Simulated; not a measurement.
**CO2 (CO2-III): the structure under pressure**

The task, for CO2 (CO2-III): follow the structure under pressure.

Program: an electronic-structure code. Level of theory: DFT LDA, scalar-relativistic, plane waves, PAW. These are calculated values, not measurements.

## (1) Starting point

Symmetry: Cmce, No. 64, orthorhombic system. The conventional cell has a = 4.330 Å, b = 4.660 Å, c = 5.960 Å, α = 90.00°, β = 90.00°, γ = 90.00°. C (site symmetry 2/m) is surrounded by 2 O at 1.21 Å. O (site symmetry m) has 1 C at 1.21 Å as nearest neighbours.

Coordinates:

```
CELL_PARAMETERS angstrom
2.16500 -2.33000 0.00000
2.16500 2.33000 0.00000
0.00000 0.00000 5.96000
ATOMIC_POSITIONS crystal
C 0.00000 0.00000 0.00000
C 0.50000 0.50000 0.50000
O 0.78500 0.21500 0.11500
O 0.21500 0.78500 0.88500
O 0.71500 0.28500 0.61500
O 0.28500 0.71500 0.38500
```

## (2) Cell and atoms relaxed at 10 GPa

The input, input.yaml:

```yaml
crystal:
  lattice:
    - [2.165, -2.33, 0.0]
    - [2.165, 2.33, 0.0]
    - [0.0, 0.0, 5.96]
  atoms:
    - { symbol: C, position: [0.0, 0.0, 0.0] }
    - { symbol: C, position: [0.5, 0.5, 0.5] }
    - { symbol: O, position: [0.785, 0.215, 0.115] }
    - { symbol: O, position: [0.215, 0.785, 0.885] }
    - { symbol: O, position: [0.715, 0.285, 0.615] }
    - { symbol: O, position: [0.285, 0.715, 0.385] }
scf:
  occupations: { method: fixed }
output:
  forces: true
  stress: true
  eigenvalues: true
  write_density: true
  write_potential: true
  elf: true
  volumetric_format: npy
hamiltonian:
  xc: lda
basis:
  ecutwfc: 600
kpoints:
  mp_grid: { grid: [6, 6, 5] }
relax:
  f_tol: 0.003
  max_steps: 60
  cell: { stress_tol: 0.03, p_target: 10 }
```

Run with:

```bash
$ dft run input.yaml --threads 3 --pin off --max-ram 8192MiB --backend cpu --events-out ev --progress --plain --runs-dir out
```

Standard output:

```text
Warning: RAYON_NUM_THREADS=3 ignored (pool sized by the plan → 3); use --threads N
Engine: dft, aarch64-unknown-linux-gnu
Pseudopotentials: kind: paw
Pseudopotential: C, paw, valence charge 4, recommended cutoff 420 eV (normal), C.paw
Pseudopotential: O, paw, valence charge 6, recommended cutoff 420 eV (normal), O.paw
Functional definition: SPW92
  exchange = slater_x
  correlation = pw_c
Crystal: 6 atoms, lattice volume = 60.130 Å³
Basis set: ecut = 600 eV, 2011 PW (Γ)
Bands: 22, of which v1, the nominal top of the filled ones, is band 16 counted from 1 (15 counted from 0)
Symmetry: 8 space group operations
Space group: Cmce (ITA 64), of the structure as read, at distance tolerance 3.9e-5 Å
k-points: 39 of 180
Non-local potential: C, projectors of the file, l = 0: 2, l = 1: 2, l = 2: 1
Non-local potential: O, projectors of the file, l = 0: 2, l = 1: 2, l = 2: 1
PAW form: soft (Blöchl's): semilocal exchange-correlation on the pseudo side does not see the compensation charge
PAW frozen core: C, regenerated for the run's functional, and the local potential with it (the file was generated under x = pbe(κ = 0.804, μ = 0.2195149727645171), c = pbe(β = 0.06672455060314922))
PAW frozen core: O, regenerated for the run's functional, and the local potential with it (the file was generated under x = pbe(κ = 0.804, μ = 0.2195149727645171), c = pbe(β = 0.06672455060314922))
PAW one-centre angular grid: C, 110 points (default); XC on 64 Gauss nodes
PAW one-centre angular grid: O, 110 points (default); XC on 64 Gauss nodes
Initial density: superposition of atomic densities (neutral atoms: chi_scale 0, normalization atom), corrected by the library's trained network
Initial wavefunctions: pseudopotential atomic-orbital guess
Functional: x = slater, c = lda
SCF iter   1: F=—  HF=-2703.122678 eV  |F-HF|=—  |Δ(HF+E_count)|=         —  Δρ=1.63e-2  dr2=1.13e-1  ethr=1.77e-3  ⟨swp⟩=4.0  Hψ=3506  notcnv=0  defer=104
preconditioner: auto → none  [insulator: Δε(μ)=4.382 eV  Ē_g=15.230 eV  n_scr=16 (ndim 8)  ℏωp=27.1 eV  f_vac=0.000  ε∞_Penn≈4.2]
SCF iter   2: F=—  HF=-2703.107009 eV  |F-HF|=—  |Δ(HF+E_count)|=   1.57e-2  Δρ=1.04e-2  dr2=5.08e-2  ethr=3.53e-4  ⟨swp⟩=2.0  Hψ=1809  notcnv=0  defer=142
SCF iter   3: F=—  HF=-2703.094394 eV  |F-HF|=—  |Δ(HF+E_count)|=   1.26e-2  Δρ=3.17e-3  dr2=2.33e-3  ethr=1.59e-4  ⟨swp⟩=2.0  Hψ=1375  notcnv=0  defer=152
SCF iter   4: F=—  HF=-2703.093941 eV  |F-HF|=—  |Δ(HF+E_count)|=   4.53e-4  Δρ=5.20e-4  dr2=8.61e-5  ethr=7.27e-6  ⟨swp⟩=2.2  Hψ=1079  notcnv=0  defer=156
SCF iter   5: F=—  HF=-2703.093934 eV  |F-HF|=—  |Δ(HF+E_count)|=   7.15e-6  Δρ=9.91e-5  dr2=1.45e-6  ethr=2.69e-7  ⟨swp⟩=2.2  Hψ=1332  notcnv=0  defer=61
SCF iter   6: F=—  HF=-2703.093934 eV  |F-HF|=—  |Δ(HF+E_count)|=   1.69e-7  Δρ=3.70e-5  dr2=3.45e-7  ethr=3.13e-10  ⟨swp⟩=14.7  Hψ=7039  notcnv=0
SCF iter   7: F=-2703.093934 eV  HF=-2703.093934 eV  |F-HF|=9.76e-9  |Δ(HF+E_count)|=   1.32e-7  Δρ=7.80e-6  dr2=1.68e-8  ethr=3.13e-10  ⟨swp⟩=8.5  Hψ=5080  notcnv=0
SCF 1 converged in 7 iterations: F = -2703.093934 eV  dr2 = 1.68e-8
relax step   1: F+E_penalty+E_count = -2703.09393353 eV  Δ(F+E_penalty+E_count) = +0.000e0 eV  max|allowed force component| = 4.333e0 eV/Å  Δτ_max = 0.0000 Å  P = -13.652 GPa  Ω = 60.130 Å³  (7 SCF iters, dr2 threshold 1.00e-7 eV, accepted)
Crystal: 6 atoms, lattice volume = 57.618 Å³
Basis set: ecut = 600 eV, 1923 PW (Γ)
Initial density: handed on by an earlier stage of this run
Initial wavefunctions: those handed on with the density
iter 1 solved again at ethr=6.19e-4 eV; its pass at ethr=3.10e-3 eV (dr2=1.98e-1 eV) is discarded
SCF iter   1: F=—  HF=-2703.767233 eV  |F-HF|=—  |Δ(HF+E_count)|=         —  Δρ=2.44e-2  dr2=2.01e-1  ethr=6.19e-4  ⟨swp⟩=1.2  Hψ=4541  notcnv=0  defer=114
preconditioner: auto → none  [insulator: Δε(μ)=5.484 eV  Ē_g=16.379 eV  n_scr=16 (ndim 8)  ℏωp=27.7 eV  f_vac=0.000  ε∞_Penn≈3.9]
SCF iter   2: F=—  HF=-2703.688811 eV  |F-HF|=—  |Δ(HF+E_count)|=   7.84e-2  Δρ=8.84e-3  dr2=1.67e-2  ethr=6.19e-4  ⟨swp⟩=2.0  Hψ=1494  notcnv=0  defer=144
SCF iter   3: F=—  HF=-2703.685585 eV  |F-HF|=—  |Δ(HF+E_count)|=   3.23e-3  Δρ=4.06e-3  dr2=6.08e-3  ethr=5.21e-5  ⟨swp⟩=2.3  Hψ=1512  notcnv=0  defer=156
SCF iter   4: F=—  HF=-2703.684192 eV  |F-HF|=—  |Δ(HF+E_count)|=   1.39e-3  Δρ=1.54e-3  dr2=3.85e-4  ethr=1.90e-5  ⟨swp⟩=2.0  Hψ=1482  notcnv=0  defer=156
SCF iter   5: F=—  HF=-2703.684156 eV  |F-HF|=—  |Δ(HF+E_count)|=   3.60e-5  Δρ=2.19e-4  dr2=5.49e-6  ethr=1.20e-6  ⟨swp⟩=2.1  Hψ=1466  notcnv=0  defer=76
SCF iter   6: F=-2703.684159 eV  HF=-2703.684159 eV  |F-HF|=9.41e-8  |Δ(HF+E_count)|=   2.68e-6  Δρ=3.41e-5  dr2=1.30e-7  ethr=1.87e-9  ⟨swp⟩=14.5  Hψ=7172  notcnv=0
SCF 2 converged in 6 iterations: F = -2703.684159 eV  dr2 = 1.30e-7
relax step   2: F+E_penalty+E_count = -2703.68415912 eV  Δ(F+E_penalty+E_count) = -5.902e-1 eV  max|allowed force component| = 9.176e-1 eV/Å  Δτ_max = 0.0585 Å  P = +3.980 GPa  Ω = 57.618 Å³  energy of the carried Pulay correction = +4.132e-4 eV  (6 SCF iters, dr2 threshold 6.00e-7 eV, accepted)
Crystal: 6 atoms, lattice volume = 55.623 Å³
Basis set: ecut = 600 eV, 1843 PW (Γ)
iter 1 solved again at ethr=1.62e-4 eV; its pass at ethr=3.10e-3 eV (dr2=5.19e-2 eV) is discarded
SCF iter   1: F=—  HF=-2703.634216 eV  |F-HF|=—  |Δ(HF+E_count)|=         —  Δρ=1.30e-2  dr2=5.14e-2  ethr=1.62e-4  ⟨swp⟩=1.9  Hψ=4306  notcnv=0  defer=133
preconditioner: auto → none  [insulator: Δε(μ)=5.659 eV  Ē_g=16.809 eV  n_scr=16 (ndim 8)  ℏωp=28.2 eV  f_vac=0.000  ε∞_Penn≈3.8]
SCF iter   2: F=—  HF=-2703.614972 eV  |F-HF|=—  |Δ(HF+E_count)|=   1.92e-2  Δρ=5.44e-3  dr2=5.74e-3  ethr=1.60e-4  ⟨swp⟩=2.0  Hψ=1485  notcnv=0  defer=153
SCF iter   3: F=—  HF=-2703.613533 eV  |F-HF|=—  |Δ(HF+E_count)|=   1.44e-3  Δρ=2.32e-3  dr2=1.57e-3  ethr=1.79e-5  ⟨swp⟩=2.0  Hψ=1498  notcnv=0  defer=155
SCF iter   4: F=—  HF=-2703.613129 eV  |F-HF|=—  |Δ(HF+E_count)|=   4.04e-4  Δρ=7.52e-4  dr2=7.61e-5  ethr=4.90e-6  ⟨swp⟩=2.0  Hψ=1482  notcnv=0  defer=156
SCF iter   5: F=—  HF=-2703.613114 eV  |F-HF|=—  |Δ(HF+E_count)|=   1.46e-5  Δρ=8.02e-5  dr2=7.53e-7  ethr=2.38e-7  ⟨swp⟩=2.5  Hψ=1453  notcnv=0  defer=60
SCF iter   6: F=-2703.613114 eV  HF=-2703.613114 eV  |F-HF|=8.36e-9  |Δ(HF+E_count)|=   3.38e-7  Δρ=1.33e-5  dr2=2.85e-8  ethr=1.87e-9  ⟨swp⟩=14.1  Hψ=6889  notcnv=0
SCF 3 converged in 6 iterations: F = -2703.613114 eV  dr2 = 2.85e-8
relax step   3: F+E_penalty+E_count = -2703.61311431 eV  Δ(F+E_penalty+E_count) = +7.104e-2 eV  max|allowed force component| = 5.167e-1 eV/Å  Δτ_max = 0.0367 Å  P = +13.555 GPa  Ω = 55.623 Å³  energy of the carried Pulay correction = +7.550e-4 eV  (6 SCF iters, dr2 threshold 6.00e-7 eV, accepted)
[... 10 lines left out ...]
relax step   4: F+E_penalty+E_count = -2703.68390137 eV  Δ(F+E_penalty+E_count) = -7.079e-2 eV  max|allowed force component| = 1.604e-1 eV/Å  Δτ_max = 0.0090 Å  P = +10.504 GPa  Ω = 56.565 Å³  energy of the carried Pulay correction = +5.919e-4 eV  (5 SCF iters, dr2 threshold 6.00e-7 eV, accepted)
[... 10 lines left out ...]
relax step   5: F+E_penalty+E_count = -2703.67939939 eV  Δ(F+E_penalty+E_count) = +4.502e-3 eV  max|allowed force component| = 3.401e-2 eV/Å  Δτ_max = 0.0173 Å  P = +10.045 GPa  Ω = 56.441 Å³  energy of the carried Pulay correction = +6.132e-4 eV  (5 SCF iters, dr2 threshold 6.00e-7 eV, accepted)
[... 9 lines left out ...]
relax step   6: F+E_penalty+E_count = -2703.67664701 eV  Δ(F+E_penalty+E_count) = +2.752e-3 eV  max|allowed force component| = 2.105e-3 eV/Å  Δτ_max = 0.0077 Å  P = +9.961 GPa  Ω = 56.392 Å³  energy of the carried Pulay correction = +6.217e-4 eV  (5 SCF iters, dr2 threshold 9.84e-8 eV, accepted)
[... 8 lines left out ...]
relax step   7: F+E_penalty+E_count = -2703.67547678 eV  Δ(F+E_penalty+E_count) = +1.170e-3 eV  max|allowed force component| = 1.333e-3 eV/Å  Δτ_max = 0.0001 Å  P = +9.994 GPa  Ω = 56.373 Å³  energy of the carried Pulay correction = +6.250e-4 eV  (4 SCF iters, dr2 threshold 2.08e-8 eV, accepted)
[... 9 lines left out ...]
relax step   8: F+E_penalty+E_count = -2703.67565511 eV  Δ(F+E_penalty+E_count) = -1.783e-4 eV  max|allowed force component| = 1.925e-4 eV/Å  Δτ_max = 0.0006 Å  P = +9.998 GPa  Ω = 56.375 Å³  energy of the carried Pulay correction = +6.245e-4 eV  (5 SCF iters, dr2 threshold 4.73e-9 eV, accepted)
Initial wavefunctions: pseudopotential atomic-orbital guess (no wavefunctions were taken with the density)
iter 1 solved again at ethr=6.04e-8 eV; its pass at ethr=3.10e-3 eV (dr2=1.93e-5 eV) is discarded
SCF iter   1: F=—  HF=-2703.674843 eV  |F-HF|=—  |Δ(HF+E_count)|=         —  Δρ=1.82e-4  dr2=1.13e-6  ethr=6.04e-8  ⟨swp⟩=4.0  Hψ=6159  notcnv=0  defer=141
preconditioner: auto → none  [insulator: Δε(μ)=5.599 eV  Ē_g=16.622 eV  n_scr=16 (ndim 8)  ℏωp=28.0 eV  f_vac=0.000  ε∞_Penn≈3.8]
SCF iter   2: F=—  HF=-2703.674846 eV  |F-HF|=—  |Δ(HF+E_count)|=   2.80e-6  Δρ=9.12e-5  dr2=2.81e-7  ethr=3.54e-9  ⟨swp⟩=1.5  Hψ=835  notcnv=0  defer=88
SCF iter   3: F=—  HF=-2703.674846 eV  |F-HF|=—  |Δ(HF+E_count)|=   7.80e-7  Δρ=9.45e-7  dr2=1.22e-10  ethr=8.78e-10  ⟨swp⟩=1.6  Hψ=866  notcnv=0  defer=88
SCF iter   4: F=-2703.674846 eV  HF=-2703.674846 eV  |F-HF|=4.55e-13  |Δ(HF+E_count)|=  6.01e-10  Δρ=2.56e-7  dr2=6.06e-12  ethr=1.00e-12  ⟨swp⟩=13.7  Hψ=5841  notcnv=0
SCF 9 converged in 4 iterations: F = -2703.674846 eV  dr2 = 6.06e-12
relax step   9: F+E_penalty+E_count = -2703.67484648 eV  Δ(F+E_penalty+E_count) = +8.086e-4 eV  max|allowed force component| = 9.796e-4 eV/Å  Δτ_max = 0.0000 Å  P = +10.014 GPa  Ω = 56.375 Å³  stress off target by 1.82e-2 GPa  SCF on the basis re-selected at this cell (its energy is not comparable with the rows above)  (4 SCF iters)
basis re-selected at this cell: Δ(F+E_penalty+E_count) = +8.086e-4 eV, ΔP = +0.016 GPa vs the last step (what re-selecting the basis moved, of the pressure what is left beyond the Pulay correction that the steps carried, after the strain that the cell walked since its last selection, with what the two solves' SCF thresholds leave and, on support functions, any second-order correction that the steps lacked; it is no measure of the basis error at this ecutwfc). The dense FFT grid was sized anew with the basis: this SCF ran on 25×25×48 points, the steps before it on 27×27×48, so part of this shift can come from that change (see relax.cell in the input reference). This SCF's stress stands 1.82e-2 GPa from its target on what of the cell is left free (relax.cell.stress_tol is 3.00e-2 GPa) and its largest allowed force component is 9.80e-4 eV/Å (relax.f_tol is 3.00e-3 eV/Å): within both
SCF converged after 4 iterations
Free energy (F): -2703.674846 eV
Harris-Foulkes:  -2703.674846 eV  (|F-HF|=4.55e-13)
Internal energy: -2703.674846 eV  (E = F + TS)
E sigma→0 (E₀):  -2703.674846 eV
Fermi energy:    2.179578 eV
--- Per-component energies (eV) ---
  E_band       = -186.775958
  E_kinetic    = 873.614484
  E_local      = -1829.042682  (includes V_loc(G=0)·N_el)
  E_nonlocal   = 262.822952
  E_hartree    = 576.274349
  E_xc         = -377.453239
  E_vxc        = -481.091044  (∫ρ·V_xc dr)
  E_paw        = -774.931428  (= ΣΔE_a)
  E_vpaw       = -165.630816  (= ΣTr[D̂ρ^β])
  E_aug_tail   = 0.002461  (compensation charges beyond the density's cutoff)
  E_ewald      = -1435.475094
  E_core_change = 0.513351  (= ΣΔE_core)
  E_smearing   = -0.000000  (= −TS)
  E_closure    = 0.000000  (closes the sum)
  Σ components = -2703.674846   (vs F -2703.674846, Δ=0.00e0)
--- Forces (eV/Å), atoms counted from 1 ---
  atom   1  C      0.00000000     0.00000000     0.00000000
  atom   2  C      0.00000000    -0.00000000     0.00000000
  atom   3  O     -0.00000000     0.00097960     0.00077193
  atom   4  O      0.00000000    -0.00097960    -0.00077193
  atom   5  O      0.00000000    -0.00097960     0.00077193
  atom   6  O     -0.00000000     0.00097960    -0.00077193
  max |Σ_I F_I| component: 2.08e-17 eV/Å
--- Stress (GPa, compression-positive) ---
       10.018161       0.000000       0.000000
        0.000000      10.016307       0.000000
        0.000000       0.000000      10.007529
  P = ⅓ Tr σ = 10.0140 GPa (100.140 kbar)
--- Band table (eV; the first three rows and the last of 39) ---
  k-point 0: bands = ["-19.5727", "-18.9432", "-17.9132", "-17.5875", "-4.6921", "-3.5868", "-3.4778", "-2.4861", "-1.3609", "-1.1628", "-1.1518", "-1.0997", "0.1112", "0.1270", "0.8894", "0.9883", "7.7785", "8.8088", "9.0915", "9.2580", "11.0468", "12.5712"]
  k-point 1: bands = ["-19.5255", "-19.0250", "-17.8604", "-17.6058", "-4.6230", "-3.7634", "-3.3313", "-2.4033", "-1.3428", "-1.3244", "-1.2163", "-1.1355", "0.1986", "0.2139", "0.8532", "0.9055", "7.8993", "8.9139", "8.9569", "9.6347", "10.8119", "12.1634"]
  k-point 2: bands = ["-19.3933", "-19.2068", "-17.7548", "-17.6621", "-4.4181", "-4.1047", "-2.9441", "-2.5066", "-1.4808", "-1.3577", "-1.2906", "-1.2137", "0.4256", "0.4314", "0.6884", "0.6926", "8.2168", "8.6180", "9.4177", "10.1777", "10.4115", "11.3096"]
  k-point 38: bands = ["-18.5409", "-18.4564", "-17.9942", "-17.9767", "-4.7963", "-4.5769", "-4.3916", "-4.0609", "-2.7891", "-2.6399", "-2.1580", "-2.0913", "0.3226", "0.7755", "1.1627", "1.6689", "10.0428", "10.7518", "11.2722", "11.3404", "13.5601", "14.3787"]
--- Relaxed structure (8 steps of the walk, 8 accepted, 1 SCFs on fresh bases) ---
  F+E_penalty+E_count = -2703.67484648 eV   max|allowed force component| = 9.796e-4 eV/Å   (the final SCF, on the basis selected at the relaxed cell)
  cell:  # Å, volume = 56.3753 Å³
    - [2.2845844357467024, -2.1094507103924793, 1.4651518582631495e-17]
    - [2.2845844357467024, 2.1094507103924793, -1.4651518582631476e-17]
    - [2.4171893283718966e-32, -3.7477704185615304e-17, 5.849013532507237]
  atoms:
    - { symbol: C, position: [2.171203552564939e-19, -2.171203552564939e-19, -2.182957394266119e-19] }
    - { symbol: C, position: [0.5, 0.5, 0.5000000000000001] }
    - { symbol: O, position: [0.7793635061022695, 0.2206364938977306, 0.11720305183516334] }
    - { symbol: O, position: [0.2206364938977306, 0.7793635061022695, 0.882796948164837] }
    - { symbol: O, position: [0.7206364938977307, 0.27936350610226934, 0.6172030518351633] }
    - { symbol: O, position: [0.27936350610226934, 0.7206364938977307, 0.3827969481648367] }
```

Wall time 16 s (3 threads of Arm Neoverse V1, shared host); peak memory 0.39 GiB.

The steps of the relaxation:

| step | E - E(step 1) (eV/cell) | largest force component (eV/Å) | pressure (GPa) | volume (Å³) |
| --- | --- | --- | --- | --- |
| 1 | 0.0000 | 4.3335 | -13.65 | 60.13 |
| 2 | -0.5902 | 0.9176 | 3.98 | 57.62 |
| 3 | -0.5192 | 0.5167 | 13.55 | 55.62 |
| 4 | -0.5900 | 0.1604 | 10.50 | 56.56 |
| 5 | -0.5855 | 0.0340 | 10.04 | 56.44 |
| 6 | -0.5827 | 0.0021 | 9.96 | 56.39 |
| 7 | -0.5815 | 0.0013 | 9.99 | 56.37 |
| 8 | -0.5817 | 0.0002 | 10.00 | 56.38 |
| 9 | -0.5809 | 0.0010 | 10.01 | 56.38 |

Step 1 is the start. Step 9 repeats the geometry before it on a plane-wave basis chosen anew for that cell, so its energy need not be comparable with the rows above.

Lengths and angles in the start's conventional setting:

«Before» is this run's own start.

|  | before | after | change |
| --- | --- | --- | --- |
| a (Å) | 4.330 | 4.569 | +5.5 % |
| b (Å) | 4.660 | 4.219 | -9.5 % |
| c (Å) | 5.960 | 5.849 | -1.9 % |
| volume (Å³/atom) | 10.02 | 9.40 | -6.2 % |
| shortest distance (Å) | 1.214 | 1.156 | -4.8 % |
| space group (0.01 Å) | Cmce | Cmce | same |

The run keeps the 8 symmetry operations of the start, so it could not have lowered the symmetry.

Axes a, b and c in the maps are those of this run's conventional cell (a, b, c = 4.569, 4.219, 5.849 Å).

Density in a lattice plane of the grid's cell (edges 4.22 and 5.85 Å, at 0.000 of the third edge), which holds C and O.

Values in e/Å³, 12 rows by 8 columns:
```
1.56 0.60 0.21 0.07 0.10 1.26 6.22 4.50
0.49 0.15 0.10 0.07 0.09 1.07 5.59 3.12
0.14 0.26 0.77 0.49 0.14 0.26 0.77 0.49
0.09 1.07 5.59 3.12 0.49 0.15 0.10 0.07
0.10 1.26 6.22 4.50 1.56 0.60 0.21 0.07
0.08 0.33 1.25 2.12 1.82 2.12 1.25 0.33
0.10 0.07 0.21 0.60 1.56 4.50 6.22 1.26
0.09 0.07 0.10 0.15 0.49 3.12 5.59 1.07
0.14 0.49 0.77 0.26 0.14 0.49 0.77 0.26
0.49 3.12 5.59 1.07 0.09 0.07 0.10 0.15
1.56 4.50 6.22 1.26 0.10 0.07 0.21 0.60
1.82 2.12 1.25 0.33 0.08 0.33 1.25 2.12
```
Columns run along the first of these edges and rows up along the second, over one cell in 8 and 12 even steps from the bottom left corner. Atoms in the plane (fractional): C at (0.00, 0.00), C at (0.50, 0.50), O at (0.22, 0.12), O at (0.78, 0.88), O at (0.28, 0.62), O at (0.72, 0.38).

ELF in the same plane.

Ten even steps from '0' (0.00) to '9' (0.88):
```
336765410058987787
865421000179972489
742100000169986688
310024420027999997
002689873002689873
027999997310024420
169986688742100000
179972489865421000
058987787336765410
015888972027988851
001456763378778985
100012456898427997
100000124788668996
002442001379999972
037898620037898620
379999972002442001
788668996100000124
898427997100012456
378778985001456763
027988851015888972
```
Columns run along the first of these edges and rows up along the second, over one cell in 18 and 20 even steps from the bottom left corner. Atoms in the plane (fractional): C at (0.00, 0.00), C at (0.50, 0.50), O at (0.22, 0.12), O at (0.78, 0.88), O at (0.28, 0.62), O at (0.72, 0.38).

Both are smooth fields of the valence electrons: close to the nuclei they are not physical.

The highest ELF values outside the cores: 0.88 beside O, off the lines to its neighbours, 0.6 Å from O; 0.82 between the atoms, 0.6 Å from C.

[end of part 1 of 4]
